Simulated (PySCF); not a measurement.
# C₈H₁₂: a tour of settings

Which settings matter for C₈H₁₂ (`C=C/C=C/CCC=C`), and how do bad ones show?

Programs: PySCF 2.14.0, with density-fitted response routines of our own. Each step states its level of theory. These are calculated values for one molecule, in the gas phase or a continuum, unless marked as measured. Atoms are numbered from 0 throughout.

## Step 1: Starting geometry

20 atoms, charge 0, multiplicity 1; geometry from: GFN2-xTB.

Bonds of the start (Å): C0–C1 1.33, C1–C2 1.44, C2–C3 1.33, C3–C4 1.49, C4–C5 1.54, C5–C6 1.49, C6–C7 1.32, C0–H8 1.08, C0–H9 1.08, C1–H10 1.08, C2–H11 1.08, C3–H12 1.08, C4–H13 1.09, C4–H14 1.09, C5–H15 1.09, C5–H16 1.09, C6–H17 1.08, C7–H18 1.08, C7–H19 1.08.

## Step 2: Spin-spin couplings: LDA/6-31++G**

What the job is given:

```
{"job": {"kind": "j", "xc": "LDA", "basis": "6-31++G**"}, "charge": 0, "multiplicity": 1}
C     -3.402906    -2.059277     0.271611
C     -2.712489    -0.936529     0.102124
C     -1.386417    -0.882699    -0.468719
C     -0.711500     0.250170    -0.657566
C      0.659751     0.345649    -1.236491
C      1.646634     0.989330    -0.246307
C      1.879292     0.102790     0.934629
C      3.058099    -0.375765     1.283922
H     -3.002169    -3.016869    -0.017844
H     -4.389968    -2.063620     0.700758
H     -3.140164     0.012761     0.399357
H     -0.944450    -1.830193    -0.750248
H     -1.160583     1.193786    -0.370555
H      1.022464    -0.645096    -1.517301
H      0.623963     0.965334    -2.138094
H      2.593014     1.188413    -0.752471
H      1.231286     1.943347     0.091909
H      0.991955    -0.151648     1.500173
H      3.952525    -0.136963     0.730846
H      3.186516    -1.019666     2.137229
```

Level: LDA/6-31++G** indirect spin-spin coupling, non-relativistic, gas phase.

Started as:

```sh
$ OMP_NUM_THREADS=1 python probes_run.py task.json out
```

This one command runs all jobs of the session in turn.

The log of the run:

```text
coarse grid: 16128 points
cycle   1  E = -308.9961596245  dE =  6.595e-01  |g| = 6.979e-01  |ddm| = 1.325e+01
cycle   2  E = -308.8389335670  dE =  1.572e-01  |g| = 1.015e+00  |ddm| = 3.291e+01
cycle   3  E = -309.1395487997  dE = -3.006e-01  |g| = 9.272e-02  |ddm| = 2.562e+01
cycle   4  E = -309.1404966628  dE = -9.479e-04  |g| = 7.299e-02  |ddm| = 9.447e-01
cycle   5  E = -309.1418784978  dE = -1.382e-03  |g| = 1.725e-02  |ddm| = 2.764e-01
cycle   6  E = -309.1419294198  dE = -5.092e-05  |g| = 1.109e-02  |ddm| = 1.378e-01
cycle   7  E = -309.1419645501  dE = -3.513e-05  |g| = 2.313e-03  |ddm| = 8.279e-02
cycle   8  E = -309.1419660161  dE = -1.466e-06  |g| = 6.303e-04  |ddm| = 1.986e-02
final grid: 154128 points
cycle   9  E = -309.0746289400  dE = -5.592e-05  |g| = 7.049e-03  |ddm| = 8.156e-01
cycle  10  E = -309.0746140008  dE =  1.494e-05  |g| = 1.003e-02  |ddm| = 1.989e-01
cycle  11  E = -309.0746418370  dE = -2.784e-05  |g| = 2.020e-03  |ddm| = 1.443e-01
cycle  12  E = -309.0746429433  dE = -1.106e-06  |g| = 4.855e-04  |ddm| = 8.280e-03
cycle  13  E = -309.0746430036  dE = -6.030e-08  |g| = 2.138e-04  |ddm| = 6.632e-03
cycle  14  E = -309.0746430160  dE = -1.240e-08  |g| = 5.498e-05  |ddm| = 1.019e-03
cycle  15  E = -309.0746430168  dE = -8.138e-10  |g| = 1.406e-05  |ddm| = 3.209e-04
converged SCF energy = -309.0746430168

Indirect spin-spin couplings (Hz)
  i      j    bonds     total        FC       PSO       DSO        SD
  0 C    1 C    1     80.123    87.802    -7.821     0.142         -
  0 C    2 C    2      1.787     1.829    -0.000    -0.041         -
  0 C    3 C    3      7.365     6.941     0.507    -0.083         -
  0 C    4 C    4     -0.268    -0.300     0.080    -0.048         -
  0 C    5 C    5      0.827     0.829     0.034    -0.036         -
  0 C    8 H    1    145.483   144.554     0.313     0.616         -
  0 C    9 H    1    145.432   144.497     0.359     0.576         -
  0 C   10 H    2      1.632     3.293    -1.117    -0.544         -
  0 C   11 H    3      3.894     4.129    -0.209    -0.027         -
  0 C   12 H    4     -0.858    -0.881     0.302    -0.279         -
  0 C   14 H    5      1.473     1.553     0.124    -0.204         -
  1 C    2 C    1     64.586    66.959    -2.601     0.228         -
  1 C    3 C    2      2.667     2.682     0.002    -0.017         -
  1 C    4 C    3      5.024     5.031     0.046    -0.052         -
  1 C    5 C    4     -0.754    -0.755     0.030    -0.030         -
  1 C    8 H    2     -0.056     1.771    -1.309    -0.519         -
  1 C    9 H    2      0.128     1.854    -1.185    -0.540         -
  1 C   10 H    1    140.792   139.733     0.174     0.885         -
  1 C   11 H    2      4.242     4.864    -0.372    -0.250         -
  1 C   12 H    3      5.979     6.088    -0.199     0.090         -
  1 C   13 H    4     -0.308    -0.261     0.137    -0.184         -
  1 C   14 H    4     -1.352    -1.270     0.132    -0.215         -
  2 C    3 C    1     85.002    92.490    -7.695     0.207         -
  2 C    4 C    2      2.381     2.718    -0.322    -0.016         -
  2 C    5 C    3      2.922     2.896     0.060    -0.034         -
  2 C    8 H    3      6.684     6.824    -0.175     0.035         -
  2 C    9 H    3      9.214     9.465     0.223    -0.474         -
  2 C   10 H    2      4.518     5.127    -0.364    -0.244         -
  2 C   11 H    1    143.045   141.886     0.175     0.984         -
  2 C   12 H    2      1.681     3.339    -1.288    -0.370         -
  2 C   13 H    3      4.371     4.624    -0.383     0.130         -
  2 C   14 H    3      4.730     4.927     0.118    -0.316         -
  2 C   15 H    4      0.552     0.611     0.238    -0.297         -
  2 C   16 H    4     -0.251    -0.195     0.138    -0.194         -
  2 C   17 H    5      0.328     0.178    -0.129     0.279         -
  3 C    4 C    1     52.901    54.050    -1.381     0.232         -
  3 C    5 C    2     -1.487    -1.295    -0.231     0.039         -
  3 C    6 C    3      1.408     1.402    -0.041     0.047         -
  3 C    8 H    4     -0.948    -0.998     0.306    -0.255         -
  3 C   10 H    3      3.793     3.982    -0.252     0.064         -
  3 C   11 H    2      1.738     3.387    -1.278    -0.370         -
  3 C   12 H    1    144.018   142.949     0.092     0.977         -
  3 C   13 H    2     -1.652    -1.323    -0.245    -0.084         -
  3 C   14 H    2     -4.868    -4.772    -0.032    -0.064         -
  3 C   15 H    3      6.979     7.119     0.232    -0.372         -
  3 C   16 H    3      2.941     2.898    -0.124     0.167         -
  4 C    5 C    1     38.683    38.478    -0.018     0.223         -
  4 C    6 C    2     -1.919    -1.778    -0.179     0.038         -
  4 C    7 C    3      2.872     2.802     0.115    -0.046         -
  4 C    8 H    5      0.157     0.173     0.092    -0.109         -
  4 C    9 H    5      0.340     0.394     0.154    -0.208         -
  4 C   10 H    4     -0.379    -0.334     0.149    -0.195         -
  4 C   11 H    3      4.817     4.920    -0.177     0.074         -
  4 C   12 H    2      3.977     4.188    -0.031    -0.180         -
  4 C   13 H    1    128.565   126.919     0.698     0.948         -
  4 C   14 H    1    126.235   124.472     0.864     0.899         -
  4 C   15 H    2     -0.763    -0.794     0.118    -0.088         -
  4 C   16 H    2     -2.348    -2.461     0.186    -0.074         -
  4 C   17 H    3      1.628     1.603    -0.019     0.044         -
  4 C   18 H    4     -0.963    -0.927     0.089    -0.125         -
  4 C   19 H    4     -0.889    -0.820     0.185    -0.254         -
  5 C    6 C    1     50.930    51.951    -1.245     0.224         -
  5 C    7 C    2      1.905     2.240    -0.292    -0.043         -
  5 C    8 H    6     -0.430    -0.400     0.081    -0.111         -
  5 C    9 H    6     -0.471    -0.428     0.108    -0.151         -
  5 C   11 H    4     -0.761    -0.730     0.089    -0.119         -
  5 C   12 H    3      1.805     1.772    -0.021     0.054         -
  5 C   13 H    2     -0.936    -1.028     0.160    -0.067         -
  5 C   14 H    2     -2.832    -2.901     0.151    -0.082         -
  5 C   15 H    1    127.291   125.614     0.767     0.910         -
  5 C   16 H    1    126.425   124.689     0.817     0.920         -
  5 C   17 H    2      4.370     4.528     0.021    -0.178         -
  5 C   18 H    3      6.020     6.154    -0.144     0.010         -
  5 C   19 H    3      8.693     8.927     0.238    -0.472         -
  6 C    7 C    1     80.493    88.509    -8.161     0.145         -
  6 C   13 H    3      2.357     2.206    -0.007     0.159         -
  6 C   14 H    3      6.489     6.628     0.248    -0.388         -
  6 C   15 H    2     -1.554    -1.194    -0.236    -0.125         -
  6 C   16 H    2     -4.072    -3.999    -0.001    -0.072         -
  6 C   17 H    1    144.335   143.375     0.034     0.926         -
  6 C   18 H    2     -0.418     1.502    -1.406    -0.514         -
  6 C   19 H    2      0.489     2.296    -1.266    -0.540         -
  7 C   13 H    4     -0.208    -0.218     0.030    -0.020         -
  7 C   14 H    4      0.198     0.265     0.244    -0.311         -
  7 C   15 H    3      5.341     5.630    -0.309     0.020         -
  7 C   16 H    3      4.445     4.684     0.148    -0.388         -
  7 C   17 H    2      2.268     3.947    -1.152    -0.527         -
  7 C   18 H    1    143.943   142.942     0.358     0.643         -
  7 C   19 H    1    144.389   143.414     0.370     0.604         -
  8 H    9 H    2     -0.713     0.070     2.784    -3.567         -
  8 H   10 H    3     10.110    11.686     1.742    -3.318         -
  8 H   11 H    4     -0.161    -0.591    -0.970     1.400         -
  8 H   14 H    6     -0.941    -0.739     0.424    -0.626         -
  8 H   15 H    7     -0.206    -0.031     0.400    -0.575         -
  8 H   16 H    7     -0.163     0.014     0.392    -0.569         -
  9 H   10 H    3      7.402     7.897     0.199    -0.694         -
  9 H   11 H    4     -1.004    -0.359     1.047    -1.692         -
  9 H   13 H    6     -0.181     0.061     0.512    -0.754         -
  9 H   14 H    6     -1.031    -0.770     0.529    -0.789         -
  9 H   15 H    7     -0.239    -0.017     0.490    -0.712         -
  9 H   18 H    9     -0.194    -0.019     0.358    -0.533         -
 10 H   11 H    3      5.825     6.948     1.816    -2.939         -
 10 H   13 H    5     -0.295     0.033     0.734    -1.062         -
 10 H   15 H    6     -0.213     0.009     0.572    -0.794         -
 10 H   18 H    8     -0.181     0.003     0.411    -0.595         -
 11 H   12 H    3      8.354     9.832     1.615    -3.093         -
 11 H   14 H    4     -1.619    -1.279     0.672    -1.011         -
 11 H   15 H    5     -0.219     0.022     0.612    -0.852         -
 11 H   16 H    5     -0.337    -0.016     0.763    -1.085         -
 11 H   17 H    6      0.253     0.051    -0.416     0.619         -
 11 H   18 H    7     -0.154    -0.028     0.253    -0.379         -
 12 H   13 H    3      6.595     7.565     1.773    -2.743         -
 12 H   14 H    3      2.389     2.457     0.362    -0.430         -
 12 H   15 H    4     -0.634    -0.254     0.964    -1.344         -
 12 H   16 H    4      0.168    -0.345    -1.017     1.530         -
 12 H   17 H    5      0.183     0.004    -0.287     0.465         -
 12 H   18 H    6     -0.229     0.045     0.632    -0.905         -
 12 H   19 H    6     -0.227     0.022     0.550    -0.799         -
 13 H   14 H    2     -8.655    -8.287     1.690    -2.058         -
 13 H   15 H    3      1.250     1.331     0.309    -0.390         -
 13 H   16 H    3      8.402     9.233     1.861    -2.692         -
 13 H   17 H    4     -0.173    -0.127     0.179    -0.225         -
 14 H   15 H    3      3.793     3.744     0.045     0.004         -
 14 H   16 H    3      1.717     1.775     0.364    -0.422         -
 14 H   17 H    4     -0.927    -0.452     1.173    -1.648         -
 14 H   18 H    5     -0.328    -0.121     0.523    -0.730         -
 14 H   19 H    5     -0.314     0.081     0.905    -1.300         -
 15 H   16 H    2     -8.791    -8.423     1.727    -2.094         -
 15 H   17 H    3      6.880     7.872     1.816    -2.808         -
 15 H   19 H    4     -0.679    -0.028     1.030    -1.682         -
 16 H   17 H    3      1.979     2.048     0.362    -0.431         -
 16 H   18 H    4     -1.790    -1.389     0.724    -1.124         -
 16 H   19 H    4     -1.646    -1.079     1.060    -1.627         -
 17 H   18 H    3     10.110    11.682     1.679    -3.251         -
 17 H   19 H    3      7.246     7.747     0.114    -0.615         -
 18 H   19 H    2     -0.553     0.218     2.725    -3.495         -
```

It took 32 s on 1 thread of Intel Xeon Platinum 8488C, shared host; peak memory 0.71 GiB.

This basis has no tight s functions, so the Fermi-contact terms are rough.

Beyond four bonds or across contacts, the largest of 1 Hz or more: C0–H14 1.5 Hz, H9–H14 -1.0 Hz.

Couplings of 1 Hz or more over one to four bonds, nine at most for each number, with means over like pairs (isotopes 13C, 1H):

```tsv
pair	bonds	J (Hz)	Fermi contact (Hz)	dihedral (°)
C0–H8	1	145.5	144.6	–
C0–H9	1	145.4	144.5	–
C7–H19	1	144.4	143.4	–
C6–H17	1	144.3	143.4	–
C3–H12	1	144.0	142.9	–
C7–H18	1	143.9	142.9	–
C2–H11	1	143.0	141.9	–
C1–H10	1	140.8	139.7	–
C4–H13	1	127.4	125.7	–
H15–H16	2	-8.8	-8.4	–
H13–H14	2	-8.7	-8.3	–
C2–H10	2	4.5	5.1	–
C5–H17	2	4.4	4.5	–
C1–H11	2	4.2	4.9	–
C4–H12	2	4.0	4.2	–
C3–H13	2	-3.3	-3.0	–
C6–H15	2	-2.8	-2.6	–
C1–C3	2	2.7	2.7	–
H8–H10	3	10.1	11.7	180
H17–H18	3	10.1	11.7	180
C2–H9	3	9.2	9.5	180
C5–H19	3	8.7	8.9	-179
H11–H12	3	8.4	9.8	-180
H9–H10	3	7.4	7.9	0
C0–C3	3	7.4	6.9	179
H17–H19	3	7.2	7.7	-1
C2–H8	3	6.7	6.8	0
H15–H19	4	-1.2	-0.6	–
H9–H11	4	-1.0	-0.4	–
```

The spin-dipole term was not solved, so all couplings lack that part.

[end of part 1 of 3]
